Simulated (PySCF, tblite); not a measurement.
# C3H11ClGe2O: geometry, infrared bands and NMR shifts

What infrared bands and NMR shifts should C3H11ClGe2O (`Cl[CH2][GeH2][O]C[CH2][GeH3]`) show?

The runs use tblite 0.8.0 and PySCF 2.14.0, with density-fitted response routines of our own; the level of theory stands in each step. All values are computed, except where a source is named. Atoms are numbered from 0 throughout.

**1. The molecule as given**

18 atoms, charge 0, multiplicity 1; geometry from: force field or distance geometry start.

Bonds of the start (Å): Cl0–C1 1.78, C1–Ge2 1.94, Ge2–O3 1.78, O3–C4 1.40, C4–C5 1.49, C5–Ge6 1.94, C1–H7 1.12, C1–H8 1.11, Ge2–H9 1.55, Ge2–H10 1.57, C4–H11 1.14, C4–H12 1.13, C5–H13 1.13, C5–H14 1.12, Ge6–H15 1.56, Ge6–H16 1.57, Ge6–H17 1.56.

**2. Relaxing the molecule with GFN2-xTB**

What the job is given:

```
{"job": {"kind": "relax", "xc": "GFN2-xTB", "basis": "xTB"}, "charge": 0, "multiplicity": 1}
Cl    -4.505400     1.366200     0.046600
C     -2.740200     1.507400     0.267300
Ge    -1.944600    -0.007200    -0.652200
O     -0.222700     0.219800    -1.051300
C      0.403300    -0.974700    -0.692300
C      1.871800    -1.014100    -0.945700
Ge     2.903300     0.318700     0.007200
H     -2.396800     2.490000    -0.134700
H     -2.531700     1.521500     1.359600
H     -2.071000    -1.256700     0.252900
H     -2.685600    -0.212100    -2.019400
H     -0.061600    -1.784200    -1.338800
H      0.128000    -1.295800     0.354800
H      2.249200    -2.053700    -0.704900
H      2.024400    -0.791600    -2.035700
H      3.646400    -0.377300     1.192400
H      3.945300     0.906700    -1.002500
H      1.978800     1.443300     0.555500
```

Launch:

```console
> OMP_NUM_THREADS=1 python probes_run.py task.json out
```

This one command runs all jobs of the session in turn.

The program printed:

```text
step      E/eV     max force
  0    -665.72215    2.257
  1    -665.91766    0.757
  2    -666.00952    0.713
  3    -666.05663    0.537
  4    -666.10055    0.492
  5    -666.12166    0.433
  6    -666.14543    0.512
  7    -666.16715    0.466
  8    -666.19048    0.420
  9    -666.20847    0.387
 10    -666.22293    0.336
 11    -666.23548    0.370
 12    -666.24750    0.356
 13    -666.25765    0.273
 14    -666.26648    0.233
 15    -666.27596    0.289
 16    -666.28770    0.318
 17    -666.30219    0.409
 18    -666.31708    0.320
 19    -666.32923    0.270
 20    -666.33939    0.298
 21    -666.34914    0.281
 22    -666.35715    0.254
 23    -666.36369    0.230
 24    -666.37100    0.273
 25    -666.37995    0.286
 26    -666.39065    0.331
 27    -666.40064    0.225
 28    -666.40686    0.189
 29    -666.41138    0.161
 30    -666.41690    0.290
 31    -666.42278    0.322
 32    -666.42598    0.289
 33    -666.43255    0.203
 34    -666.43718    0.187
 35    -666.44289    0.213
 36    -666.44775    0.243
 37    -666.45299    0.160
 38    -666.45662    0.121
 39    -666.45978    0.155
 40    -666.46326    0.187
 41    -666.46724    0.181
 42    -666.47118    0.133
 43    -666.47429    0.234
 44    -666.47740    0.167
 45    -666.48042    0.096
 46    -666.48306    0.092
 47    -666.48539    0.091
 48    -666.48709    0.094
 49    -666.48852    0.093
 50    -666.48997    0.111
 51    -666.49149    0.115
 52    -666.49285    0.087
 53    -666.49381    0.087
 54    -666.49457    0.076
 55    -666.49542    0.078
 56    -666.49646    0.107
 57    -666.49750    0.082
 58    -666.49845    0.061
 59    -666.49911    0.056
 60    -666.49973    0.056
 61    -666.50061    0.062
 62    -666.50162    0.070
 63    -666.50251    0.057
 64    -666.50327    0.059
 65    -666.50404    0.055
 66    -666.50492    0.061
 67    -666.50582    0.064
 68    -666.50661    0.066
 69    -666.50727    0.058
 70    -666.50789    0.060
 71    -666.50850    0.057
 72    -666.50897    0.044
 73    -666.50929    0.041
 74    -666.50956    0.043
 75    -666.50995    0.067
 76    -666.51054    0.070
 77    -666.51122    0.064
 78    -666.51172    0.044
 79    -666.51207    0.055
 80    -666.51245    0.060
 81    -666.51300    0.080
 82    -666.51361    0.076
 83    -666.51408    0.051
 84    -666.51448    0.049
 85    -666.51496    0.050
 86    -666.51565    0.068
 87    -666.51645    0.070
 88    -666.51716    0.059
 89    -666.51773    0.058
 90    -666.51839    0.060
 91    -666.51934    0.096
 92    -666.52091    0.111
 93    -666.52264    0.108
 94    -666.52427    0.090
 95    -666.52560    0.073
 96    -666.52661    0.074
 97    -666.52739    0.075
 98    -666.52811    0.075
 99    -666.52882    0.061
100    -666.52974    0.071
101    -666.53031    0.064
102    -666.53074    0.030
103    -666.53092    0.031
104    -666.53102    0.021
105    -666.53108    0.020
106    -666.53118    0.021
107    -666.53125    0.018
108    -666.53133    0.018
109    -666.53140    0.017
110    -666.53149    0.022
111    -666.53157    0.022
112    -666.53162    0.016
113    -666.53166    0.016
114    -666.53171    0.021
115    -666.53180    0.037
116    -666.53194    0.049
117    -666.53210    0.044
118    -666.53223    0.028
119    -666.53233    0.022
120    -666.53243    0.033
121    -666.53258    0.051
122    -666.53277    0.057
123    -666.53297    0.043
124    -666.53313    0.026
125    -666.53326    0.030
126    -666.53342    0.051
127    -666.53365    0.066
128    -666.53395    0.066
129    -666.53427    0.046
130    -666.53451    0.036
131    -666.53466    0.033
132    -666.53477    0.025
133    -666.53487    0.023
134    -666.53497    0.030
135    -666.53508    0.029
136    -666.53518    0.031
137    -666.53525    0.026
138    -666.53529    0.018
139    -666.53532    0.012
140    -666.53534    0.014
141    -666.53536    0.014
142    -666.53538    0.011
143    -666.53541    0.012
144    -666.53543    0.013
145    -666.53546    0.016
146    -666.53549    0.017
147    -666.53553    0.017
148    -666.53556    0.014
149    -666.53560    0.013
150    -666.53564    0.016
151    -666.53568    0.012
152    -666.53571    0.010
153    -666.53573    0.011
154    -666.53574    0.012
155    -666.53576    0.010
156    -666.53577    0.008
```

Along the way: (not every step is listed)

| step | energy from step 0 (eV) | largest force (eV/Å) |
| --- | --- | --- |
| 0 | 0.0000 | 2.2567 |
| 1 | -0.1955 | 0.7567 |
| 2 | -0.2874 | 0.7132 |
| 3 | -0.3345 | 0.5373 |
| 4 | -0.3784 | 0.4921 |
| 5 | -0.3995 | 0.4328 |
| 6 | -0.4233 | 0.5116 |
| 7 | -0.4450 | 0.4663 |
| 8 | -0.4683 | 0.4200 |
| 22 | -0.6350 | 0.2541 |
| 36 | -0.7256 | 0.2427 |
| 50 | -0.7678 | 0.1107 |
| 64 | -0.7811 | 0.0592 |
| 78 | -0.7896 | 0.0442 |
| 92 | -0.7988 | 0.1114 |
| 106 | -0.8090 | 0.0208 |
| 120 | -0.8103 | 0.0334 |
| 134 | -0.8128 | 0.0300 |
| 148 | -0.8134 | 0.0136 |
| 151 | -0.8135 | 0.0124 |
| 152 | -0.8136 | 0.0105 |
| 153 | -0.8136 | 0.0111 |
| 154 | -0.8136 | 0.0122 |
| 155 | -0.8136 | 0.0105 |
| 156 | -0.8136 | 0.0079 |

Distances of close pairs at the start and the end, largest changes first:

| bond | before (Å) | after (Å) | change (Å) |
| --- | --- | --- | --- |
| Ge6–H15 | 1.562 | 1.491 | -0.072 |
| Ge6–H17 | 1.556 | 1.491 | -0.065 |
| Ge6–H16 | 1.566 | 1.503 | -0.062 |
| Ge2–H10 | 1.569 | 1.512 | -0.057 |
| C5–H13 | 1.132 | 1.089 | -0.043 |
| C5–Ge6 | 1.936 | 1.979 | +0.043 |
| C4–H11 | 1.136 | 1.097 | -0.039 |
| Ge2–H9 | 1.548 | 1.512 | -0.036 |

The end geometry stands in the next job.

**3. Harmonic vibrations with GFN2-xTB**

What the job is given:

```
{"job": {"kind": "ir", "xc": "GFN2-xTB", "basis": "xTB"}, "charge": 0, "multiplicity": 1}
Cl    -4.006104     1.948902     0.057374
C     -2.296085     1.570579     0.358293
Ge    -1.946185    -0.177693    -0.479182
O     -0.228870    -0.402682    -0.159247
C      0.541703    -1.507848    -0.608074
C      1.817170    -0.951904    -1.208787
Ge     2.337277     0.601010    -0.098420
H     -1.699563     2.372632    -0.071793
H     -2.146667     1.560828     1.436089
H     -2.733411    -1.305795     0.148627
H     -2.177721    -0.186783    -1.972925
H     -0.019972    -2.123429    -1.321156
H      0.779367    -2.127310     0.263466
H      2.593410    -1.715385    -1.239528
H      1.638127    -0.617598    -2.231366
H      2.200715     0.301490     1.355712
H      3.780909     0.937494    -0.349731
H      1.557140     1.829809    -0.420528
```

The program printed:

```text
mode    cm-1     km/mol
  1     -22.1      0.10
  2      31.2      0.59
  3      38.4      1.19
  4      51.5      5.61
  5      74.9      2.44
  6     149.1      2.59
  7     174.6      1.66
  8     186.7      3.06
  9     231.6      4.95
 10     358.6     31.40
 11     418.3     26.93
 12     475.2     33.77
 13     507.4    225.64
 14     530.4     87.55
 15     565.6     30.78
 16     580.8     47.69
 17     625.2     73.12
 18     681.1    139.39
 19     714.7     70.50
 20     727.8     67.84
 21     776.4    336.91
 22     782.4     84.66
 23     824.9    175.87
 24     856.2    109.69
 25     876.0    122.79
 26     955.5     54.28
 27     984.7     75.36
 28    1053.4      9.16
 29    1076.1     95.26
 30    1147.3      0.53
 31    1156.5      5.54
 32    1187.2     23.58
 33    1263.6      2.80
 34    1332.4     16.55
 35    1398.5      5.97
 36    1451.7      0.86
 37    1489.6      0.56
 38    1887.1    139.98
 39    1930.2    436.47
 40    1971.3    245.74
 41    2063.6    455.72
 42    2099.8    446.13
 43    2880.4     71.80
 44    2916.7     48.44
 45    2967.2     48.90
 46    2977.2      3.09
 47    2978.1      3.46
 48    2983.5     33.74
```

Which atoms move in the most intense modes:

| cm⁻¹ | km/mol | atoms |
| --- | --- | --- |
| 507 | 225.6 | H16 35 %, H17 17 %, O3 16 %, H15 15 % |
| 776 | 336.9 | H15 34 %, H17 33 %, H16 27 % |
| 825 | 175.9 | H10 48 %, H9 47 % |
| 1887 | 140.0 | H9 54 %, H10 45 % |
| 1930 | 436.5 | H10 53 %, H9 45 % |
| 1971 | 245.7 | H16 74 %, H15 13 %, H17 12 % |
| 2064 | 455.7 | H17 41 %, H15 33 %, H16 25 % |
| 2100 | 446.1 | H15 52 %, H17 46 % |

**4. Shielding tensors: PBE0/pcSseg-1**

Settings changed since step 3:

```diff
@@ -1,2 +1,2 @@
-{"job": {"kind": "ir", "xc": "GFN2-xTB", "basis": "xTB"}, "charge": 0, "multiplicity": 1}
+{"job": {"kind": "nmr", "xc": "PBE0", "basis": "pcSseg-1"}, "charge": 0, "multiplicity": 1}
 Cl    -4.006104     1.948902     0.057374
```

Level: GIAO PBE0/pcSseg-1 NMR shielding, non-relativistic, gas phase.

The program printed:

```text
coarse grid: 69064 points
cycle   1  E = -4808.8061865692  dE = -7.599e-01  |g| = 1.370e+00  |ddm| = 3.914e+00
cycle   2  E = -4808.5591403367  dE =  2.470e-01  |g| = 1.734e+00  |ddm| = 1.859e+00
cycle   3  E = -4808.9499752179  dE = -3.908e-01  |g| = 3.687e-01  |ddm| = 1.451e+00
cycle   4  E = -4808.9735151728  dE = -2.354e-02  |g| = 9.011e-02  |ddm| = 2.999e-01
cycle   5  E = -4808.9744355411  dE = -9.204e-04  |g| = 1.560e-02  |ddm| = 7.104e-02
cycle   6  E = -4808.9744797449  dE = -4.420e-05  |g| = 6.033e-03  |ddm| = 1.663e-02
cycle   7  E = -4808.9744883450  dE = -8.600e-06  |g| = 9.439e-04  |ddm| = 5.483e-03
final grid: 141752 points
cycle   8  E = -4808.9745260809  dE = -1.317e-09  |g| = 1.097e-03  |ddm| = 2.448e-03
cycle   9  E = -4808.9745258730  dE =  2.079e-07  |g| = 1.468e-03  |ddm| = 2.168e-03
cycle  10  E = -4808.9745263455  dE = -4.724e-07  |g| = 1.430e-04  |ddm| = 1.221e-03
cycle  11  E = -4808.9745263492  dE = -3.776e-09  |g| = 3.420e-05  |ddm| = 1.148e-04
cycle  12  E = -4808.9745263494  dE = -1.764e-10  |g| = 6.828e-06  |ddm| = 2.945e-05
converged SCF energy = -4808.9745263494

GIAO shielding tensors (ppm)
atom      isotropic    diamagn.    paramagn.     s11        s22        s33       span
  0 Cl     965.655    1143.085    -177.430    863.379    922.754   1110.831    247.452
  1 C      156.785     248.011     -91.226    132.841    141.409    196.105     63.264
  2 Ge    1371.019    2756.004   -1384.985   1274.155   1329.639   1509.264    235.109
  3 O      304.750     407.370    -102.620    238.058    332.541    343.651    105.593
  4 C      119.790     242.122    -122.332     90.574    107.228    161.568     70.994
  5 C      167.582     253.208     -85.627    139.479    171.224    192.042     52.563
  6 Ge    1578.380    2755.366   -1176.986   1502.661   1556.985   1675.495    172.834
  7 H       28.219      30.137      -1.918     21.356     28.657     34.645     13.289
  8 H       28.299      29.854      -1.554     21.721     28.823     34.355     12.634
  9 H       26.736      28.922      -2.186     19.723     22.609     37.877     18.154
 10 H       26.781      29.343      -2.561     19.909     23.209     37.226     17.318
 11 H       27.817      29.944      -2.126     21.864     28.808     32.780     10.916
 12 H       27.807      30.575      -2.768     22.362     27.101     33.959     11.597
 13 H       30.595      29.719       0.876     24.890     28.015     38.878     13.988
 14 H       30.026      31.318      -1.292     25.852     28.346     35.881     10.029
 15 H       28.246      30.375      -2.129     21.503     24.207     39.027     17.524
 16 H       28.323      29.054      -0.730     21.577     22.385     41.008     19.431
 17 H       28.231      31.018      -2.788     20.480     25.339     38.874     18.393
```

Run time: 100 s. Hardware: 1 thread of Arm Neoverse N1, shared host; peak memory 1 GiB.

The references, computed at this level on geometries of the same kind, shield at (ppm): 1H TMS 31.72, 13C TMS 186.9, 17O H2O 336.1, 73Ge GeMe4 1331, 35Cl HCl 950. Their shielding less the atom's gives the shift. The references are single molecules in the gas phase, so shifts against H2O, NH3, PH3, H3PO4 or CFCl3 are not on the usual liquid scales and can be off by tens of ppm. Atoms listed in one row are averaged.

| atoms | environment | σ (ppm) | δ (ppm) |
| --- | --- | --- | --- |
| C4 | sp3 CH2 bonded to O | 119.8 | 67.1 |
| C1 | sp3 CH2 bonded to Cl and Ge | 156.8 | 30.1 |
| C5 | sp3 CH2 bonded to Ge | 167.6 | 19.3 |
| H9, H10 | hydrogen on a germanium bonded to C, O | 26.76 | 4.96 |
| H11, H12 | hydrogen on an sp3 CH2 bonded to O | 27.81 | 3.90 |
| H7, H8 | hydrogen on an sp3 CH2 bonded to Cl and Ge | 28.26 | 3.46 |
| H15, H16, H17 | hydrogen on a germanium bonded to C | 28.27 | 3.45 |
| H13, H14 | hydrogen on an sp3 CH2 bonded to Ge | 30.31 | 1.41 |
| Cl0 | chlorine bonded to C | 966 | -16 |
| Ge2 | germanium bonded to C, O, 2 H | 1371 | -40 |
| Ge6 | germanium bonded to C, 3 H | 1578 | -247 |
| O3 | oxygen bonded to C, Ge | 304.7 | 31.3 |

The run also stored atomic charges by several schemes (e):

| atoms | Mulliken | IAO | Hirshfeld | ESP fit |
| --- | --- | --- | --- | --- |
| Cl0 | -0.16 | -0.09 | -0.07 | -0.12 |
| C1 | -0.47 | -0.50 | -0.11 | -0.50 |
| Ge2 | 0.74 | 0.88 | 0.41 | 0.58 |
| O3 | -0.77 | -0.63 | -0.23 | -0.41 |
| C4 | 0.11 | -0.04 | 0.00 | 0.17 |
| C5 | -0.50 | -0.51 | -0.15 | -0.21 |
| Ge6 | 0.27 | 0.49 | 0.28 | 0.32 |

Mayer bond orders: Cl0–C1 0.94, C1–Ge2 0.90, Ge2–O3 0.77, O3–C4 0.88, C4–C5 1.02, C5–Ge6 0.92.

**5. Results**

| quantity | value |
| --- | --- |
| strongest single infrared mode (GFN2-xTB) | 2064 cm⁻¹, 456 km/mol |
| zero-point energy (GFN2-xTB) | 76.3 kcal/mol |
| 13C shifts against TMS (PBE0/pcSseg-1) | 67.1, 30.1, 19.3 ppm |
| 1H shifts against TMS (PBE0/pcSseg-1, means over atoms taken as alike) | 4.96, 3.90, 3.46, 3.45, 1.41 ppm |
| 35Cl shifts against HCl (PBE0/pcSseg-1) | -16 ppm |
| 73Ge shifts against GeMe4 (PBE0/pcSseg-1) | -40, -247 ppm |
| 17O shifts against H2O (PBE0/pcSseg-1) | 31.3 ppm |

The optimisation took 156 steps and gained 0.814 eV; among the close pairs (by a distance rule), Ge6–H15 changed most, from 1.562 to 1.491 Å. The lowest mode is imaginary (22i cm⁻¹), so the xTB geometry is not a minimum. The strongest single mode, at 2064 cm⁻¹, is spread over several atoms, H17, H15, H16 among them. Unscaled tight-binding wavenumbers are off by several per cent, some by more. Its intensities can rank the bands wrongly. C4 (sp3 CH2 bonded to O) lies farthest downfield among carbon, at 67.1 ppm; deshielded by the electronegative neighbour. Spin-orbit coupling is left out, which matters for shieldings and couplings at and beside the heavy atoms.
